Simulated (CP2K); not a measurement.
# A workflow on Si3H7O (SMILES [SiH3]O[SiH][SiH3]), part 4 of 4

CP2K 2026.2.

## (5) Energy and forces at AM1 (run 4)

File molecule.inp:

```
&GLOBAL
  PROJECT_NAME molecule
  RUN_TYPE ENERGY_FORCE
  PRINT_LEVEL MEDIUM
&END

&FORCE_EVAL
  METHOD Quickstep
  &DFT
    CHARGE 0
    MULTIPLICITY 2
    UNRESTRICTED_KOHN_SHAM T
    &QS
      METHOD AM1
      EPS_DEFAULT 1.0E-10
      &SE
        &COULOMB
          CUTOFF [angstrom] 50
          RC_RANGE [angstrom] 0
        &END
        &EXCHANGE
          CUTOFF [angstrom] 50
          RC_RANGE [angstrom] 0
        &END
      &END
    &END
    &POISSON
      PERIODIC NONE
      POISSON_SOLVER ANALYTIC
    &END
    &SCF
      SCF_GUESS ATOMIC
      EPS_SCF 1.0E-06
      MAX_SCF 80
      ADDED_MOS 2
      &DIAGONALIZATION
        ALGORITHM STANDARD
      &END
      &MIXING
        METHOD DIRECT_P_MIXING
        ALPHA 0.4
      &END
    &END
    &PRINT
      &MOMENTS
        PERIODIC F
        REFERENCE COM
        MAX_MOMENT 1
      &END
      &MO ON
        ENERGIES T
        OCCUPATION_NUMBERS T
        NDIGITS 6
        &EACH
          QS_SCF 0
        &END
        ADD_LAST NUMERIC
      &END
      &HIRSHFELD OFF
      &END
    &END
  &END
  &SUBSYS
    &CELL
      ABC [angstrom] 21.7 20.5 18.8
      PERIODIC NONE
    &END
    &COORD
      Si     8.903573    11.558295     9.525408
      O      9.696394    10.670348    10.807623
      Si    10.703015     9.421497    10.092722
      Si    12.935726     9.815427     9.364640
      H      7.980954    10.785830     8.690968
      H      8.068361    12.577402    10.175264
      H      9.789407    12.304869     8.629969
      H     10.129829     8.124525     9.747852
      H     13.651248    10.667779    10.319597
      H     13.633965     8.529771     9.260937
      H     12.998763    10.465872     8.050522
    &END
    &TOPOLOGY
      &CENTER_COORDINATES
      &END
    &END
  &END
  &PRINT
    &FORCES ON
    &END
  &END
&END
```

Launch:

```console
OMP_NUM_THREADS=1 cp2k.psmp -i molecule.inp -o molecule.out
```

The program printed, shortened:

```text
CP2K| version string:                                       CP2K version 2026.2
[...]
 GLOBAL| Method name                                                        CP2K
[...]
 GLOBAL| Run type                                                   ENERGY_FORCE
[...]
                             - Atoms:                                         11
[...]
                             - Spherical basis functions:                     23
[...]
 Number of electrons:                                                         13
[...]
  *** SCF run converged in    23 steps ***
  Core-core repulsion energy [eV]:                           1298.15446224793732
  Core Hamiltonian energy [eV]:                             -1024.51012707775271
  Two-electron integral energy [eV]:                        -1881.90995634410478
  Electronic energy [eV]:                                   -1965.46510524980499
  Total energy [eV]:                                         -667.31064300186779
  Atomic reference energy [eV]:                               665.37865679860056
  Heat of formation [kcal/mol]:                               -44.55266378091380
[...]
 ENERGY| Total FORCE_EVAL ( QS ) energy [hartree]            -24.523215964302899
[...]
```

Run time: 1.1 s. Hardware: 1 thread of Intel Xeon 6975P-C (Granite Rapids), shared host; peak memory 0.19 GiB.

## (6) Outcome

The summary covers parts 1 to 4.

| quantity | value |
| --- | --- |
| run 1, AM1: total energy at the end | -24.53495 Eh |
| run 1, AM1: dipole moment | 1.08 D |
| run 1, AM1: heat of formation | -51.9 kcal/mol |
| singlet anion, run 2: total energy | -24.57551 Eh |
| singlet anion, run 2: HOMO energy | -1.60 eV |
| singlet anion, run 2: LUMO energy | 4.79 eV |
| singlet anion, run 2: HOMO–LUMO gap | 6.39 eV |
| singlet anion, run 2: heat of formation at this unrelaxed shape | -77.4 kcal/mol |
| singlet anion, run 2: largest force on an atom | 2.542 eV/Å |
| singlet anion, run 3: total energy at the end | -24.59480 Eh |
| singlet anion, run 3: heat of formation | -89.5 kcal/mol |
| run 4, AM1: total energy | -24.52322 Eh |
| run 4, AM1: dipole moment | 1.19 D |
| run 4, AM1: HOMO energy (highest over α and β) | -8.76 eV |
| run 4, AM1: LUMO energy (lowest over α and β) | -1.54 eV |
| run 4, AM1: heat of formation at this unrelaxed shape | -44.6 kcal/mol |
| run 4, AM1: largest force on an atom | 1.355 eV/Å |
| adiabatic electron affinity (to the singlet anion, no zero-point term) | 1.629 eV |

The adiabatic electron affinity (to the singlet anion, no zero-point term) is 1.63 eV (157 kJ/mol). The largest force (run 4, AM1) is 1.36 eV/Å: the shape isn't a stationary point for this species at this level. The optimisation (run 1, AM1) took 35 steps. The optimisation (singlet anion, run 3) took 64 steps.
